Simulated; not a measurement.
# A Ge vacancy in chalcopyrite CdGeP2, 63 atoms, charge −4, part 2 of 2

PAW.

### Step 4. Nudged elastic band for the jump

The input, in.yaml:

```yaml
crystal:
  lattice:
    - [11.426898, -0.000724, -0.000256]
    - [-0.000724, 11.426898, -0.000256]
    - [-0.000241, -0.000241, 10.837873]
  atoms:
    - { symbol: Cd, position: [0.000548, 0.000897, 0.001272] }
    - { symbol: Cd, position: [0.000557, 0.501038, 0.992025] }
    - { symbol: Cd, position: [0.501276, 0.998519, 0.009226] }
    - { symbol: Cd, position: [0.499787, 0.499702, 0.000771] }
    - { symbol: Cd, position: [0.000782, 0.251472, 0.254255] }
    - { symbol: Cd, position: [0.001771, 0.750897, 0.252050] }
    - { symbol: Cd, position: [0.511465, 0.267493, 0.265733] }
    - { symbol: Cd, position: [0.491612, 0.735572, 0.262546] }
    - { symbol: Cd, position: [0.251011, 0.000912, 0.748987] }
    - { symbol: Cd, position: [0.263570, 0.490267, 0.739893] }
    - { symbol: Cd, position: [0.748714, 0.997255, 0.748667] }
    - { symbol: Cd, position: [0.732919, 0.508073, 0.736032] }
    - { symbol: Cd, position: [0.261175, 0.264227, 0.513085] }
    - { symbol: Cd, position: [0.257581, 0.742011, 0.491675] }
    - { symbol: Cd, position: [0.738722, 0.260128, 0.490427] }
    - { symbol: Cd, position: [0.737322, 0.736925, 0.509635] }
    - { symbol: Ge, position: [0.999990, 0.000752, 0.500289] }
    - { symbol: Ge, position: [0.000092, 0.500396, 0.498790] }
    - { symbol: Ge, position: [0.500402, 0.000533, 0.499309] }
    - { symbol: Ge, position: [0.253750, 0.002726, 0.252562] }
    - { symbol: Ge, position: [0.254044, 0.514668, 0.256974] }
    - { symbol: Ge, position: [0.748319, 0.000207, 0.250711] }
    - { symbol: Ge, position: [0.750620, 0.491449, 0.252085] }
    - { symbol: Ge, position: [0.253181, 0.252070, 0.003059] }
    - { symbol: Ge, position: [0.250577, 0.749482, 0.997050] }
    - { symbol: Ge, position: [0.750320, 0.251280, 0.997396] }
    - { symbol: Ge, position: [0.748377, 0.749361, 0.998407] }
    - { symbol: Ge, position: [0.999973, 0.252481, 0.747243] }
    - { symbol: Ge, position: [0.999209, 0.748124, 0.746427] }
    - { symbol: Ge, position: [0.489835, 0.250649, 0.746549] }
    - { symbol: Ge, position: [0.509262, 0.742625, 0.738995] }
    - { symbol: P, position: [0.140605, 0.125661, 0.126928] }
    - { symbol: P, position: [0.136607, 0.625960, 0.120021] }
    - { symbol: P, position: [0.639297, 0.130104, 0.129182] }
    - { symbol: P, position: [0.642582, 0.623339, 0.127141] }
    - { symbol: P, position: [0.111607, 0.127920, 0.621635] }
    - { symbol: P, position: [0.112824, 0.622244, 0.625208] }
    - { symbol: P, position: [0.609196, 0.125168, 0.625247] }
    - { symbol: P, position: [0.581159, 0.605353, 0.599589] }
    - { symbol: P, position: [0.358770, 0.377645, 0.131356] }
    - { symbol: P, position: [0.359861, 0.870247, 0.129073] }
    - { symbol: P, position: [0.865168, 0.373512, 0.119436] }
    - { symbol: P, position: [0.859054, 0.874449, 0.124665] }
    - { symbol: P, position: [0.376806, 0.116231, 0.376379] }
    - { symbol: P, position: [0.385850, 0.588583, 0.395138] }
    - { symbol: P, position: [0.871592, 0.110995, 0.377269] }
    - { symbol: P, position: [0.874445, 0.610427, 0.373449] }
    - { symbol: P, position: [0.127793, 0.392113, 0.375163] }
    - { symbol: P, position: [0.127402, 0.891542, 0.376660] }
    - { symbol: P, position: [0.618957, 0.419357, 0.391570] }
    - { symbol: P, position: [0.623240, 0.886632, 0.374060] }
    - { symbol: P, position: [0.128440, 0.359589, 0.871397] }
    - { symbol: P, position: [0.122784, 0.859937, 0.872127] }
    - { symbol: P, position: [0.622337, 0.357087, 0.870946] }
    - { symbol: P, position: [0.621157, 0.859951, 0.875713] }
    - { symbol: P, position: [0.417328, 0.387297, 0.613581] }
    - { symbol: P, position: [0.390287, 0.874330, 0.624463] }
    - { symbol: P, position: [0.885981, 0.376292, 0.623880] }
    - { symbol: P, position: [0.886867, 0.870484, 0.619386] }
    - { symbol: P, position: [0.374941, 0.135288, 0.881595] }
    - { symbol: P, position: [0.376055, 0.640826, 0.870891] }
    - { symbol: P, position: [0.875193, 0.138983, 0.872350] }
    - { symbol: P, position: [0.869567, 0.637637, 0.868102] }
  symmetry: { detect: false }
kpoints:
  mp_grid: { grid: [1, 1, 1], shift: [0.25, 0.25, 0.25] }
hamiltonian:
  xc: pbesol
total_charge: -4
scf:
  occupations: { method: fermi_dirac, width: 0.01 }
neb:
  images: 5
  f_tol: 0.06
  max_iterations: 90
  relax_end_points: true
  final_atoms:
    - { symbol: Cd, position: [0.000548, 0.000897, 0.001272] }
    - { symbol: Cd, position: [0.000557, 0.501038, 0.992025] }
    - { symbol: Cd, position: [0.501276, 0.998519, 0.009226] }
    - { symbol: Cd, position: [0.499787, 0.499702, 0.000771] }
    - { symbol: Cd, position: [0.000782, 0.251472, 0.254255] }
    - { symbol: Cd, position: [0.001771, 0.750897, 0.252050] }
    - { symbol: Cd, position: [0.511465, 0.267493, 0.265733] }
    - { symbol: Cd, position: [0.491612, 0.735572, 0.262546] }
    - { symbol: Cd, position: [0.251011, 0.000912, 0.748987] }
    - { symbol: Cd, position: [0.263570, 0.490267, 0.739893] }
    - { symbol: Cd, position: [0.748714, 0.997255, 0.748667] }
    - { symbol: Cd, position: [0.732919, 0.508073, 0.736032] }
    - { symbol: Cd, position: [0.261175, 0.264227, 0.513085] }
    - { symbol: Cd, position: [0.257581, 0.742011, 0.491675] }
    - { symbol: Cd, position: [0.738722, 0.260128, 0.490427] }
    - { symbol: Cd, position: [0.737322, 0.736925, 0.509635] }
    - { symbol: Ge, position: [0.999990, 0.000752, 0.500289] }
    - { symbol: Ge, position: [0.000092, 0.500396, 0.498790] }
    - { symbol: Ge, position: [0.500402, 0.000533, 0.499309] }
    - { symbol: Ge, position: [0.253750, 0.002726, 0.252562] }
    - { symbol: Ge, position: [0.254044, 0.514668, 0.256974] }
    - { symbol: Ge, position: [0.748319, 0.000207, 0.250711] }
    - { symbol: Ge, position: [0.500000, 0.500000, 0.499990] }
    - { symbol: Ge, position: [0.253181, 0.252070, 0.003059] }
    - { symbol: Ge, position: [0.250577, 0.749482, 0.997050] }
    - { symbol: Ge, position: [0.750320, 0.251280, 0.997396] }
    - { symbol: Ge, position: [0.748377, 0.749361, 0.998407] }
    - { symbol: Ge, position: [0.999973, 0.252481, 0.747243] }
    - { symbol: Ge, position: [0.999209, 0.748124, 0.746427] }
    - { symbol: Ge, position: [0.489835, 0.250649, 0.746549] }
    - { symbol: Ge, position: [0.509262, 0.742625, 0.738995] }
    - { symbol: P, position: [0.140605, 0.125661, 0.126928] }
    - { symbol: P, position: [0.136607, 0.625960, 0.120021] }
    - { symbol: P, position: [0.639297, 0.130104, 0.129182] }
    - { symbol: P, position: [0.642582, 0.623339, 0.127141] }
    - { symbol: P, position: [0.111607, 0.127920, 0.621635] }
    - { symbol: P, position: [0.112824, 0.622244, 0.625208] }
    - { symbol: P, position: [0.609196, 0.125168, 0.625247] }
    - { symbol: P, position: [0.581159, 0.605353, 0.599589] }
    - { symbol: P, position: [0.358770, 0.377645, 0.131356] }
    - { symbol: P, position: [0.359861, 0.870247, 0.129073] }
    - { symbol: P, position: [0.865168, 0.373512, 0.119436] }
    - { symbol: P, position: [0.859054, 0.874449, 0.124665] }
    - { symbol: P, position: [0.376806, 0.116231, 0.376379] }
    - { symbol: P, position: [0.385850, 0.588583, 0.395138] }
    - { symbol: P, position: [0.871592, 0.110995, 0.377269] }
    - { symbol: P, position: [0.874445, 0.610427, 0.373449] }
    - { symbol: P, position: [0.127793, 0.392113, 0.375163] }
    - { symbol: P, position: [0.127402, 0.891542, 0.376660] }
    - { symbol: P, position: [0.618957, 0.419357, 0.391570] }
    - { symbol: P, position: [0.623240, 0.886632, 0.374060] }
    - { symbol: P, position: [0.128440, 0.359589, 0.871397] }
    - { symbol: P, position: [0.122784, 0.859937, 0.872127] }
    - { symbol: P, position: [0.622337, 0.357087, 0.870946] }
    - { symbol: P, position: [0.621157, 0.859951, 0.875713] }
    - { symbol: P, position: [0.417328, 0.387297, 0.613581] }
    - { symbol: P, position: [0.390287, 0.874330, 0.624463] }
    - { symbol: P, position: [0.885981, 0.376292, 0.623880] }
    - { symbol: P, position: [0.886867, 0.870484, 0.619386] }
    - { symbol: P, position: [0.374941, 0.135288, 0.881595] }
    - { symbol: P, position: [0.376055, 0.640826, 0.870891] }
    - { symbol: P, position: [0.875193, 0.138983, 0.872350] }
    - { symbol: P, position: [0.869567, 0.637637, 0.868102] }
```

Started as:

```bash
> dft run in.yaml --threads 8 --pin off --max-ram 118750MiB --runs-dir r --events-out ev --progress --plain --backend cuda --devices 0, --max-vram 170GiB
```

The log of this run was not kept. Its report gave:

| item | value |
| --- | --- |
| plane waves | 27593 |
| k points | 1 |
| bands | 417 |
| electrons | 694 |
| SCF iterations of the last step | 6 |
| free energy (eV) | -218397.4371 |
| E at zero smearing (eV) | -218397.4371 |
| Fermi energy (eV) | 8.524 |
| largest force (eV/Å) | 0.020 on atom 7 |

Run time: 88 s. Hardware: 1 × NVIDIA GB200 with 8 threads of Arm Neoverse-V2, shared host; peak host memory 3 GiB.

Images of the final band:

| image | path (Å) | energy (eV) | Ge23: x | y | z (Å) |
| --- | --- | --- | --- | --- | --- |
| 0 | 0.00 | 0.000 | 8.582 | 5.616 | 2.729 |
| 1 | 1.69 | 2.047 | 7.979 | 6.294 | 3.408 |
| 2 | 2.76 | 1.109 | 7.802 | 6.446 | 3.615 |
| 3 | 3.83 | 1.506 | 7.149 | 6.294 | 3.982 |
| 4 | 4.90 | 1.495 | 6.500 | 5.832 | 4.557 |
| 5 | 5.97 | 0.413 | 5.984 | 5.479 | 5.108 |
| 6 | 7.04 | 0.000 | 5.710 | 5.599 | 5.386 |

At the highest image the nearest atoms to Ge23 are P50 at 2.20 Å, P47 at 2.31 Å, P35 at 2.35 Å, Cd16 at 3.23 Å, P42 at 3.29 Å.

The barrier read from these images is 2.05 eV, at the single k point (¼, ¼, ¼) in a cell of 63 atoms.

### Step 5. HSE06 single point

The input, in.yaml:

```yaml
crystal:
  lattice:
    - [11.426898, -0.000724, -0.000256]
    - [-0.000724, 11.426898, -0.000256]
    - [-0.000241, -0.000241, 10.837873]
  atoms:
    - { symbol: Cd, position: [0.000446, 0.999635, 0.000338] }
    - { symbol: Cd, position: [0.994919, 0.487621, 0.995165] }
    - { symbol: Cd, position: [0.502031, 0.996259, 0.006407] }
    - { symbol: Cd, position: [0.502651, 0.496433, 0.002658] }
    - { symbol: Cd, position: [0.993045, 0.257235, 0.243393] }
    - { symbol: Cd, position: [0.001123, 0.751809, 0.249026] }
    - { symbol: Cd, position: [0.491944, 0.253198, 0.245832] }
    - { symbol: Cd, position: [0.479974, 0.746940, 0.263307] }
    - { symbol: Cd, position: [0.250516, 0.001092, 0.748645] }
    - { symbol: Cd, position: [0.266753, 0.491121, 0.737568] }
    - { symbol: Cd, position: [0.748282, 0.995533, 0.749644] }
    - { symbol: Cd, position: [0.730982, 0.509721, 0.742127] }
    - { symbol: Cd, position: [0.262043, 0.269359, 0.512579] }
    - { symbol: Cd, position: [0.260595, 0.738613, 0.491581] }
    - { symbol: Cd, position: [0.751601, 0.249602, 0.506675] }
    - { symbol: Cd, position: [0.742790, 0.750036, 0.520648] }
    - { symbol: Ge, position: [0.004569, 0.999495, 0.499381] }
    - { symbol: Ge, position: [0.000711, 0.498573, 0.501899] }
    - { symbol: Ge, position: [0.500215, 0.000953, 0.499512] }
    - { symbol: Ge, position: [0.249193, 0.003371, 0.251285] }
    - { symbol: Ge, position: [0.249037, 0.514757, 0.257119] }
    - { symbol: Ge, position: [0.747197, 0.000898, 0.252365] }
    - { symbol: Ge, position: [0.698336, 0.550863, 0.314451] }
    - { symbol: Ge, position: [0.249926, 0.249774, 0.999746] }
    - { symbol: Ge, position: [0.248137, 0.746605, 0.998347] }
    - { symbol: Ge, position: [0.761191, 0.252897, 0.999691] }
    - { symbol: Ge, position: [0.748526, 0.749289, 0.001480] }
    - { symbol: Ge, position: [0.001137, 0.248952, 0.747517] }
    - { symbol: Ge, position: [0.000270, 0.745919, 0.750315] }
    - { symbol: Ge, position: [0.491202, 0.253277, 0.748261] }
    - { symbol: Ge, position: [0.507816, 0.742973, 0.740529] }
    - { symbol: P, position: [0.136812, 0.126987, 0.127120] }
    - { symbol: P, position: [0.131499, 0.622298, 0.118292] }
    - { symbol: P, position: [0.643155, 0.126686, 0.123345] }
    - { symbol: P, position: [0.629441, 0.634844, 0.130467] }
    - { symbol: P, position: [0.114605, 0.129177, 0.618893] }
    - { symbol: P, position: [0.113777, 0.621703, 0.626158] }
    - { symbol: P, position: [0.607931, 0.123772, 0.628848] }
    - { symbol: P, position: [0.586910, 0.612722, 0.601269] }
    - { symbol: P, position: [0.351426, 0.379969, 0.125762] }
    - { symbol: P, position: [0.354374, 0.874532, 0.125559] }
    - { symbol: P, position: [0.849556, 0.380694, 0.128887] }
    - { symbol: P, position: [0.858154, 0.875588, 0.125888] }
    - { symbol: P, position: [0.371737, 0.114014, 0.378470] }
    - { symbol: P, position: [0.387477, 0.585606, 0.390581] }
    - { symbol: P, position: [0.876801, 0.108533, 0.375932] }
    - { symbol: P, position: [0.878025, 0.617030, 0.382575] }
    - { symbol: P, position: [0.124290, 0.389623, 0.373744] }
    - { symbol: P, position: [0.129379, 0.887624, 0.376645] }
    - { symbol: P, position: [0.659453, 0.363589, 0.335846] }
    - { symbol: P, position: [0.622628, 0.886786, 0.375992] }
    - { symbol: P, position: [0.130126, 0.359381, 0.866867] }
    - { symbol: P, position: [0.124043, 0.858909, 0.872963] }
    - { symbol: P, position: [0.625509, 0.354462, 0.874567] }
    - { symbol: P, position: [0.622784, 0.857985, 0.875098] }
    - { symbol: P, position: [0.421345, 0.388943, 0.611610] }
    - { symbol: P, position: [0.389711, 0.873904, 0.624279] }
    - { symbol: P, position: [0.887257, 0.378751, 0.631032] }
    - { symbol: P, position: [0.894286, 0.875260, 0.626406] }
    - { symbol: P, position: [0.375560, 0.135442, 0.880352] }
    - { symbol: P, position: [0.377008, 0.639481, 0.873186] }
    - { symbol: P, position: [0.875634, 0.135508, 0.869652] }
    - { symbol: P, position: [0.870894, 0.636191, 0.873267] }
  symmetry: { detect: false }
kpoints:
  mp_grid: { grid: [1, 1, 1], shift: [0.25, 0.25, 0.25] }
hamiltonian:
  xc: hse06
total_charge: -4
scf:
  occupations: { method: fermi_dirac, width: 0.01 }
output:
  forces: true
  eigenvalues: true
  populations: true
  charged_corrections: { epsilon: 13 }
  eigenstates: { kpoints: [[0.25, 0.25, 0.25]], e_range: [-6.0, 6.0], localisation: true }
```

Started as:

```bash
> dft run in.yaml --threads 8 --pin off --max-ram 118750MiB --runs-dir r --events-out ev --progress --plain --backend cuda --devices 0, --max-vram 170GiB
```

From the report of the run (the log itself wasn't saved):

| item | value |
| --- | --- |
| plane waves | 27593 |
| k points | 1 |
| bands | 417 |
| electrons | 694 |
| SCF iterations | 31 |
| outer exchange loops | 2 |
| free energy (eV) | -220735.5128 |
| E at zero smearing (eV) | -220735.5128 |
| Fermi energy (eV) | 8.604 |
| largest force (eV/Å) | 0.584 on atom 23 |
| monopole term (eV) | 2.237 |

It took 28 s on 1 × NVIDIA GB200 with 8 threads of Arm Neoverse-V2, shared host; peak host memory 4.6 GiB.

Top filled level 8.220 eV, lowest empty level 8.989 eV: 0.77 eV apart at the single k point (¼, ¼, ¼).

Frontier states and how far they spread:

| level (eV) | spin | filling | atoms sharing it | main element | its share | largest atom |
| --- | --- | --- | --- | --- | --- | --- |
| -0.59 | both | 2.00 | 15.8 | P | 0.73 | P56 (0.16) |
| 0.00 | both | 2.00 | 9.7 | P | 0.68 | P42 (0.23) |
| 0.77 | both | 0.00 | 10.6 | P | 0.62 | P50 (0.24) |
| 1.31 | both | 0.00 | 51.8 | P | 0.54 | – |

### Step 6. Outcome

What follows sums up all 2 parts.

```
                   level         time  top filled to lowest empty (eV)
      PBEsol, relaxation  4.4 s (GPU)                             1.12
                   HSE06   27 s (GPU)                             1.86
HSE06, at the band's top   28 s (GPU)                             0.77
```

| quantity | value |
| --- | --- |
| relaxation | 5 recorded steps, 2.01 eV gained |
| largest shift | 0.47 Å (P39) |
| barrier forwards, backwards | 2.05, 2.05 eV |
| jump | Ge by 3.91 Å |
| band iterations | 29 |
| top less start by HSE06 | 2.35 eV |

**In words.** The relaxation lowers the energy by 2.01 eV; the largest shift is 0.47 Å (P39). The PBEsol barrier is 2.05 eV forwards and 2.05 eV back, about 79 times kT at 300 K, without charge corrections. The cell's size and k points aren't converged for it. The top is a first-order saddle. On the same two geometries HSE06 gives 2.35 eV. At the same k points, PBEsol gives a spacing 0.74 eV smaller than the 1.86 eV of HSE06. In a defect cell this spacing can involve defect levels, so it need not be the gap. Spin–orbit coupling is left out, which matters for the band edges of the heavier elements here.
